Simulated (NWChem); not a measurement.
# the pair C2H3In···H2O: a chain of runs

Wanted: a single-point energy (singlet C2H5InO, PBE0-D3(BJ)/3-21G), then a single-point energy (singlet C2H3In, PBE0-D3(BJ)/3-21G), then the energy (singlet H2O, PBE0-D3(BJ)/3-21G), then a single-point energy (singlet C2H3In, PBE0-D3(BJ)/3-21G), then a single-point energy (singlet H2O, PBE0-D3(BJ)/3-21G) of C2H5InO and its partners. 

The results are computed with NWChem 7.3.0.

## Step 1: The molecule

The species is C2H5InO (9 atoms), meant as a singlet with charge 0. The two molecules were placed rigidly side by side, at 1 times their contact distance; the pair isn't optimised.

Bond lengths: C1–C2 1.210 Å, C2–In3 2.097 Å, C1–H4 1.067 Å, In3–H5 1.713 Å, In3–H6 1.713 Å, O7–H8 0.960 Å, O7–H9 0.960 Å. Angles: C1–C2–In3 180.0°, C2–C1–H4 180.0°, C2–In3–H5 117.0°, C2–In3–H6 117.0°, H5–In3–H6 126.0°, H8–O7–H9 105.0°.

## Step 2: The energy at PBE0-D3(BJ)/3-21G (run 1)

calc.nw

```
start calc
title "C2H5InO"
memory total 2200 mb
charge 0

geometry units bohr noautosym nocenter noautoz
   C  -0.35262289 -3.64335417  0.02857266
   C  -0.13303672 -1.36699008  0.01118718
   In  0.24925488  2.57743526 -0.01999330
   H  -0.54613085 -5.64948743  0.04406841
   H   1.27273054  3.93350272 -2.77559194
   H  -0.49019496  4.14893150  2.71179478
   O   4.63940992 -2.02223372  3.83092839
   H   5.89719273 -0.71682981  3.87546923
   H   4.94567783 -2.91856862  2.28477337
end

basis spherical bse
   * library 3-21G
end

dft
   xc pbe0
   disp vdw 4
   grid fine
   convergence energy 1e-08
   iterations 100
   mulliken
   noprint "final vectors analysis"
end

task dft
```

Started as:

```
$ nwchem calc.nw > calc.out
```

Standard output, cut to the lines that bear on the results:

```text
[...]
          Wavefunction type:  closed shell.
          No. of atoms     :     9
          No. of electrons :    74
[...]
          Charge           :     0
          Spin multiplicity:     1
[...]
          AO basis - number of functions:    68
[...]
              XC Information
              --------------
                         PBE0 Method XC Functional
                     Hartree-Fock (Exact) Exchange  0.250
          PerdewBurkeErnzerhof Exchange Functional  0.750
            Perdew 1991 LDA Correlation Functional  1.000 local
           PerdewBurkeErnz. Correlation Functional  1.000 non-local
[...]
 d= 0,ls=0.0,diis     1  -5870.0623650576 -6.15D+03  1.66D-02  6.29D-01     2.7
[...]
 d= 0,ls=0.0,diis    10  -5870.1349600498 -4.61D-10  4.07D-07  8.97D-10    13.6
         Total DFT energy =    -5870.134960049799
      One electron energy =    -8657.712120537888
           Coulomb energy =     2685.775320002842
    Exchange-Corr. energy =     -176.817737528106
 Nuclear repulsion energy =      278.624262125815
    Dispersion correction =       -0.004684112462
[...]
      Total Density - Mulliken Population Analysis
     ---------------------------------------------
    Atom       Charge   Shell Charges
 -----------   ------   -------------------------------------------------------
    1 C    6     6.37   1.99  0.43  1.60  0.85  1.50
    2 C    6     6.34   1.99  0.41  1.53  0.90  1.52
    3 In  49    48.31   2.00  2.00  6.00  2.00  5.99  2.00  5.95  0.81  1.02  0.28  0.32  9.99  9.95
    4 H    1     0.73   0.46  0.27
    5 H    1     1.15   0.39  0.76
    6 H    1     1.14   0.39  0.75
    7 O    8     8.66   1.98  0.42  2.13  1.50  2.62
    8 H    1     0.66   0.45  0.21
    9 H    1     0.64   0.44  0.20
[...]
```

Wall time 14 s (1 thread of Intel Xeon Platinum 8259CL at 2.50GHz (Skylake/Cascade Lake), shared host); peak memory 0.12 GiB.

## Step 3: C2H3In: a single-point energy at PBE0-D3(BJ)/3-21G (run 2)

c2h3in.nw

```
start c2h3in
memory total 2200 mb

geometry units au noautosym nocenter noautoz
   C     -0.35262289    -3.64335417     0.02857266
   C     -0.13303672    -1.36699008     0.01118718
   In     0.24925488     2.57743526    -0.01999330
   H     -0.54613085    -5.64948743     0.04406841
   H      1.27273054     3.93350272    -2.77559194
   H     -0.49019496     4.14893150     2.71179478
end

basis spherical bse
   * library 3-21G
end

dft
   xc pbe0
   mult 1
   disp vdw 4
   grid fine
   convergence energy 1e-08
   iterations 100
   mulliken
   print low
end

task dft energy
```

Started as:

```
$ nwchem c2h3in.nw > c2h3in.out
```

Standard output, cut to the lines that bear on the results:

```text
[...]
 d= 0,ls=0.0,diis     1  -5794.2030221022 -5.98D+03  1.55D-02  2.62D-01     1.4
[...]
 d= 0,ls=0.0,diis    10  -5794.2357551304 -1.55D-10  1.13D-07  4.47D-11     9.9
         Total DFT energy =    -5794.235755130442
      One electron energy =    -8358.614064632035
           Coulomb energy =     2550.623220746593
    Exchange-Corr. energy =     -167.558419640105
 Nuclear repulsion energy =      181.316548164865
    Dispersion correction =       -0.003039769761
[...]
      Total Density - Mulliken Population Analysis
     ---------------------------------------------
    Atom       Charge   Shell Charges
 -----------   ------   -------------------------------------------------------
    1 C    6     6.36   1.99  0.43  1.60  0.86  1.49
    2 C    6     6.35   1.99  0.41  1.53  0.90  1.53
    3 In  49    48.28   2.00  2.00  6.00  2.00  5.99  2.00  5.95  0.81  1.03  0.27  0.29  9.99  9.95
    4 H    1     0.73   0.46  0.27
    5 H    1     1.14   0.39  0.76
    6 H    1     1.14   0.39  0.76
[...]
```

Run time: 11 s. Hardware: 1 thread of Intel Xeon Platinum 8259CL at 2.50GHz (Skylake/Cascade Lake), shared host; peak memory 0.12 GiB.

## Step 4: H2O: a single-point energy at PBE0-D3(BJ)/3-21G (run 3)

h2o.nw

```
start h2o
title "H2O"
memory stack 880 mb heap 220 mb global 1100 mb
charge 0

geometry units atomic noautosym nocenter noautoz
  O    4.63940992  -2.02223372   3.83092839
  H    5.89719273  -0.71682981   3.87546923
  H    4.94567783  -2.91856862   2.28477337
end

basis spherical bse
  * library 3-21G
end

dft
  xc pbe0
  disp vdw 4
  grid fine
  convergence energy 1e-08
  iterations 100
  mulliken
  print low
end

task dft energy
```

Started as:

```
$ nwchem h2o.nw > h2o.out
```

Standard output, cut to the lines that bear on the results:

```text
[...]
 d= 0,ls=0.0,diis     1    -75.8524581463 -8.50D+01  4.75D-02  3.73D-01     0.2
[...]
 d= 0,ls=0.0,diis     6    -75.8912021999 -3.04D-09  1.03D-06  8.48D-11     0.4
         Total DFT energy =      -75.891202199875
      One electron energy =     -122.662856672968
           Coulomb energy =       46.876424798736
    Exchange-Corr. energy =       -9.275787346131
 Nuclear repulsion energy =        9.171293877379
    Dispersion correction =       -0.000276856892
[...]
      Total Density - Mulliken Population Analysis
     ---------------------------------------------
    Atom       Charge   Shell Charges
 -----------   ------   -------------------------------------------------------
    1 O    8     8.69   1.98  0.42  2.14  1.50  2.65
    2 H    1     0.66   0.45  0.21
    3 H    1     0.66   0.45  0.21
[...]
```

Wall time 1 s (1 thread of Intel Xeon Platinum 8259CL at 2.50GHz (Skylake/Cascade Lake), shared host); peak memory 0.11 GiB.

## Step 5: C2H3In among ghost functions: a single-point energy at PBE0-D3(BJ)/3-21G (with ghost functions) (run 4)

c2h3in.nw

```
start c2h3in
title "C2H3In"
memory stack 880 mb heap 220 mb global 1100 mb

geometry units au noautosym nocenter noautoz
   C   -0.35262289  -3.64335417   0.02857266
   C   -0.13303672  -1.36699008   0.01118718
   In   0.24925488   2.57743526  -0.01999330
   H   -0.54613085  -5.64948743   0.04406841
   H    1.27273054   3.93350272  -2.77559194
   H   -0.49019496   4.14893150   2.71179478
   bqO      4.639410    -2.022234     3.830928
   bqH      5.897193    -0.716830     3.875469
   bqH      4.945678    -2.918569     2.284773
end

basis "ao basis" spherical bse
   C library 3-21G
   In library 3-21G
   H library 3-21G
   bqO library O 3-21G
   bqH library H 3-21G
end

dft
   xc pbe0
   disp vdw 4
   grid fine
   convergence energy 1e-08
   iterations 100
   mulliken
   print low
end

task dft
```

Started as:

```
$ nwchem c2h3in.nw > c2h3in.out
```

Standard output, cut to the lines that bear on the results:

```text
[...]
 d= 0,ls=0.0,diis     1  -5794.2039930256 -5.98D+03  1.25D-02  2.62D-01     2.5
[...]
 d= 0,ls=0.0,diis    10  -5794.2367064022 -1.10D-10  9.18D-08  4.57D-11    13.4
         Total DFT energy =    -5794.236706402193
      One electron energy =    -8358.582229386686
           Coulomb energy =     2550.588577050052
    Exchange-Corr. energy =     -167.556562460663
 Nuclear repulsion energy =      181.316548164865
    Dispersion correction =       -0.003039769761
[...]
      Total Density - Mulliken Population Analysis
     ---------------------------------------------
    Atom       Charge   Shell Charges
 -----------   ------   -------------------------------------------------------
    1 C    6     6.36   1.99  0.43  1.60  0.85  1.49
    2 C    6     6.35   1.99  0.41  1.53  0.90  1.53
    3 In  49    48.27   2.00  2.00  6.00  2.00  5.99  2.00  5.95  0.81  1.03  0.27  0.28  9.99  9.95
    4 H    1     0.73   0.46  0.27
    5 H    1     1.14   0.39  0.76
    6 H    1     1.14   0.39  0.76
    7 X    0     0.00  -0.00 -0.00 -0.00 -0.00  0.00
    8 X    0     0.00   0.00  0.00
    9 X    0     0.01  -0.00  0.01
[...]
```

Run time: 14 s. Hardware: 1 thread of Intel Xeon Platinum 8259CL at 2.50GHz (Skylake/Cascade Lake), shared host; peak memory 0.12 GiB.

## Step 6: H2O among ghost functions: a single-point energy at PBE0-D3(BJ)/3-21G (with ghost functions) (run 5)

mol.nw

```
start mol
title "H2O"
memory total 2200 mb

geometry units atomic noautosym nocenter noautoz
O    4.63940992  -2.02223372   3.83092839
H    5.89719273  -0.71682981   3.87546923
H    4.94567783  -2.91856862   2.28477337
bqC     -0.352623    -3.643354     0.028573
bqC     -0.133037    -1.366990     0.011187
bqIn     0.249255     2.577435    -0.019993
bqH     -0.546131    -5.649487     0.044068
bqH      1.272731     3.933503    -2.775592
bqH     -0.490195     4.148932     2.711795
end

basis spherical bse
O library 3-21G
H library 3-21G
bqC library C 3-21G
bqIn library In 3-21G
bqH library H 3-21G
end

dft
xc pbe0
disp vdw 4
grid fine
convergence energy 1e-08
maxiter 100
mulliken
noprint "final vectors analysis"
end

task dft energy
```

Started as:

```
$ nwchem mol.nw > mol.out
```

Standard output, cut to the lines that bear on the results:

```text
[...]
          Wavefunction type:  closed shell.
          No. of atoms     :     9
          No. of electrons :    10
[...]
          Charge           :     0
          Spin multiplicity:     1
[...]
          AO basis - number of functions:    68
[...]
              XC Information
              --------------
                         PBE0 Method XC Functional
                     Hartree-Fock (Exact) Exchange  0.250
          PerdewBurkeErnzerhof Exchange Functional  0.750
            Perdew 1991 LDA Correlation Functional  1.000 local
           PerdewBurkeErnz. Correlation Functional  1.000 non-local
[...]
 d= 0,ls=0.0,diis     1    -75.8598118643 -8.50D+01  9.84D-03  3.62D-01     2.1
[...]
 d= 0,ls=0.0,diis     6    -75.8984630624 -4.62D-09  2.58D-07  1.12D-10     7.4
         Total DFT energy =      -75.898463062436
      One electron energy =     -122.566260234304
           Coulomb energy =       46.755128855010
    Exchange-Corr. energy =       -9.258348703629
 Nuclear repulsion energy =        9.171293877379
    Dispersion correction =       -0.000276856892
[...]
      Total Density - Mulliken Population Analysis
     ---------------------------------------------
    Atom       Charge   Shell Charges
 -----------   ------   -------------------------------------------------------
    1 O    8     8.66   1.98  0.42  2.13  1.50  2.62
    2 H    1     0.65   0.45  0.20
    3 H    1     0.65   0.45  0.20
    4 X    0     0.00  -0.00 -0.00 -0.00  0.00  0.00
    5 X    0     0.00   0.00  0.00 -0.00 -0.00  0.00
    6 X    0     0.04  -0.00 -0.00 -0.00 -0.00 -0.00 -0.00  0.00 -0.00 -0.00  0.02  0.03 -0.00 -0.00
    7 X    0     0.00   0.00  0.00
    8 X    0    -0.00  -0.00 -0.00
    9 X    0    -0.00   0.00 -0.00
[...]
```

Run time: 8.1 s. Hardware: 1 thread of Intel Xeon Platinum 8259CL at 2.50GHz (Skylake/Cascade Lake), shared host; peak memory 0.12 GiB.

## Step 7: Outcome

```
                                                                                                                 quantity           value
                                                                                   run 1, PBE0-D3(BJ)/3-21G: total energy  -5870.13496 Eh
                                                                                  run 1, PBE0-D3(BJ)/3-21G: dipole moment          2.23 D
                                                                              run 1, PBE0-D3(BJ)/3-21G: dispersion energy   -12.30 kJ/mol
                                                                                                     C2H3In: total energy  -5794.23576 Eh
                                                                                                C2H3In: dispersion energy    -7.98 kJ/mol
                                                                                                        H2O: total energy    -75.89120 Eh
                                                                                                   H2O: dispersion energy    -0.73 kJ/mol
                                                                               C2H3In among ghost functions: total energy  -5794.23671 Eh
                                                                          C2H3In among ghost functions: dispersion energy    -7.98 kJ/mol
                                                                                  H2O among ghost functions: total energy    -75.89846 Eh
                                                                                 H2O among ghost functions: dipole moment          2.37 D
                                                                             H2O among ghost functions: dispersion energy    -0.73 kJ/mol
              interaction energy of the rigid parts C2H3In and H2O (parts in their own basis; closest atoms 3.06 Å apart)       -0.218 eV
interaction energy of the rigid parts C2H3In and H2O (parts in the whole basis, counterpoise; closest atoms 3.06 Å apart)        0.006 eV
```

In words: The interaction energy of the rigid parts C2H3In and H2O (parts in their own basis; closest atoms 3.06 Å apart) is −0.22 eV (−21.0 kJ/mol). Without counterpoise this holds the superposition error of the basis. The interaction energy of the rigid parts C2H3In and H2O (parts in the whole basis, counterpoise; closest atoms 3.06 Å apart) is 0.01 eV (0.1 kcal/mol). The basis-set superposition error is 21.6 kJ/mol. It is larger than the uncorrected attraction, which is thus an artefact of the basis. Relativity is left out (run 1, PBE0-D3(BJ)/3-21G) although the molecule holds a heavy atom. Mulliken charges (C2H3In) run from -0.36 on C1 to +0.72 on In3; they depend strongly on the basis. Relativity is left out (C2H3In) although the molecule holds a heavy atom.
